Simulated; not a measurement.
# Cu2SnHgS4: the cost of one run

Program: an electronic-structure code. Level of theory: DFT, PBE, collinear spin, plane waves, PAW. These are calculated values, not measurements.

## Step 1: Geometry

Cell: a = 5.650 Å, b = 5.618 Å, c = 6.811 Å, α = 65.79°, β = 65.45°, γ = 89.88°. Nearest neighbours (Å): Hg1: 4 S at 2.53 to 2.57; Sn2: 4 S at 2.40 to 2.45; Cu3: 4 S at 2.34 to 2.40; Cu4: 4 S at 2.33 to 2.40; S5: 2 Cu at 2.36 to 2.37, 1 Sn at 2.44, 1 Hg at 2.57; S6: 2 Cu at 2.33 to 2.40, 1 Sn at 2.45, 1 Hg at 2.57; S7: 2 Cu at 2.34, 1 Sn at 2.44, 1 Hg at 2.55; S8: 2 Cu at 2.34 to 2.40, 1 Sn at 2.40, 1 Hg at 2.53.

The coordinates stand in the input below.

It starts from an earlier solution of the starting cell (checkpoint.read).

## Step 2: Relaxing

input.yaml

```yaml
crystal:
  lattice:
    - [0.005764, 5.650207, 0.000801]
    - [5.617995, 0.005764, 0.010959]
    - [2.801215, 2.827206, -5.526638]
  atoms:
    - { symbol: Hg, position: [0.997557, 0.002046, 0.99685] }
    - { symbol: Sn, position: [0.497279, 0.496128, 0.005615] }
    - { symbol: Cu, position: [0.242372, 0.752268, 0.497288] }
    - { symbol: Cu, position: [0.74701, 0.245206, 0.505264] }
    - { symbol: S, position: [0.603308, 0.604119, 0.276542] }
    - { symbol: S, position: [0.397586, 0.876092, 0.727478] }
    - { symbol: S, position: [0.116802, 0.123231, 0.27155] }
    - { symbol: S, position: [0.873801, 0.399513, 0.734704] }
kpoints:
  mp_grid: { grid: [4, 4, 3], shift: [0.0, 0.5, 0.0] }
magnetization:
  spin_polarized: true
scf:
  occupations: { method: fermi_dirac, width: 0.0408 }
  lower_state_search: "off"
hamiltonian:
  pseudopotentials: { kind: paw }
  xc: pbe
basis:
  ecutwfc: 420
  fft_grid_basis: typed
relax:
  max_steps: 60
  cell: { p_target: 0.0 }
  f_tol: 0.03
output:
  forces: true
  stress: true
  eigenvalues: true
  bader: false
  populations: true
  elf: true
  write_potential: true
  volumetric_format: npy
  dos:
    e_range: [-12, 8]
    de: 0.05
    projected: { site_lists: { Cu: [Cu], Hg: [Hg], S: [S], Sn: [Sn] } }
  write_density: true
checkpoint:
  read: saved_state
```

Started as:

```
$ dft run input.yaml --threads 2 --pin off --max-ram 4096MiB --backend cpu --events-out ev --progress --plain --runs-dir out
```

What time and memory should one allow on 2 threads of Intel Xeon 6975P-C (Granite Rapids), shared host?

About 43 s, with a peak of 0.72 GiB.
